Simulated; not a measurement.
# BiSe2: one candidate structure, part 3 of 3

Where does BiSe2 go from the start given, CaC2 type (I4/mmm, No. 139)?

DFT PBE, scalar-relativistic, plane waves, PAW.

## (5) Changing settings: xc pbesol

input.yaml

```yaml
crystal:
  lattice:
    - [-2.0640927207, 2.0640927207, 4.9091667091]
    - [2.0640927207, -2.0640927207, 4.9091667091]
    - [2.0640927207, 2.0640927207, -4.9091667091]
  atoms:
    - { symbol: Bi, position: [0.0, 0.0, 0.0] }
    - { symbol: Se, position: [0.6246584923, 0.6246584923, 0.0] }
    - { symbol: Se, position: [0.3753415077, 0.3753415077, 0.0] }
basis:
  ecutwfc: 420
kpoints:
  mp_grid: { grid: [16, 16, 16] }
hamiltonian:
  xc: pbesol
scf:
  occupations: { method: gaussian, width: 0.1 }
output:
  forces: true
  eigenvalues: true
  stress: true
```

The run is started by

```console
dft run input.yaml --threads 1 --pin off --max-ram 2560MiB --backend cpu --events-out ev --progress --plain --runs-dir out
```

The log of the run, shortened:

```text
Warning: RAYON_NUM_THREADS=1 ignored (pool sized by the plan → 1); use --threads N
[...]
Pseudopotentials: kind: paw
Pseudopotential: Bi, paw, valence charge 15, recommended cutoff 420 eV (normal), Bi.paw
Pseudopotential: Se, paw, valence charge 16, recommended cutoff 420 eV (normal), Se.paw
Functional definition: PBEsol
[...]
Crystal: 3 atoms, lattice volume = 83.662 Å³
[...]
Fermi energy:    9.320323 eV
[...]
--- Forces (eV/Å), atoms counted from 1 ---
  atom   1  Bi    -0.00000000     0.00000000    -0.00000000
  atom   2  Se     0.00000000     0.00000000    -0.18094000
  atom   3  Se     0.00000000     0.00000000     0.18094000
[...]
--- Stress (GPa, compression-positive) ---
       -2.806122       0.000000       0.000000
        0.000000      -2.806122       0.000000
        0.000000       0.000000      -2.902755
  P = ⅓ Tr σ = -2.8383 GPa (-28.383 kbar)
--- Band table (eV; the first three rows and the last of 349) ---
[...]
```

Run time: 43 s. Hardware: 1 thread of Intel Xeon Platinum 8375C at 2.90GHz (Ice Lake), shared host; peak memory 0.89 GiB.

| run | ending | energy change | pressure (GPa) | gap (eV) | force (eV/Å) | cycles | time |
| --- | --- | --- | --- | --- | --- | --- | --- |
| step 4 | converged | - | 0.0 | 0.00 | 0.00 | - | 4.9 min |
| variant | converged | not comparable | -2.8 | 0.00 | 0.18 | 7 | 43 s |

After a change of functional the difference of the totals has no physical meaning; the pressure goes from 0.0 to -2.8 GPa and the largest force goes from 0.00 to 0.18 eV/Å. At this fixed cell a lower pressure means that this functional prefers a smaller volume than the reference.

## (6) Results

What follows sums up all 3 parts. Changes of volume or cell count from the first structure of part 1.

Formation energies count from the elements, computed with the same settings in runs not shown here.

```
                          quantity                                                                      value
               cell (conventional)  a = 4.128 Å, b = 4.128 Å, c = 9.818 Å, α = 90.00°, β = 90.00°, γ = 90.00°
                       space group                                                           I4/mmm (No. 139)
                            volume                                                              27.89 Å³/atom
                   gap on the mesh                                                               none (metal)
formation energy from the elements                                                             +0.121 eV/atom
```

In words: The space group stayed I4/mmm, and from the first guess the volume went from 29.80 to 27.89 Å³/atom. The formation energy of +0.12 eV/atom is positive, so the elements lie lower than this structure; another structure of the compound can lie lower. The runs treat Bi without spin-orbit coupling. Spin polarisation is off in the runs that give these values; a magnetic solution could lie lower. Layers here are held mostly by dispersion, which this level lacks, so their spacing and the stiffness across them are unreliable there. Where forces pass 15 eV/Å atoms stand far too close, the PAW spheres overlap strongly and those numbers are rough.
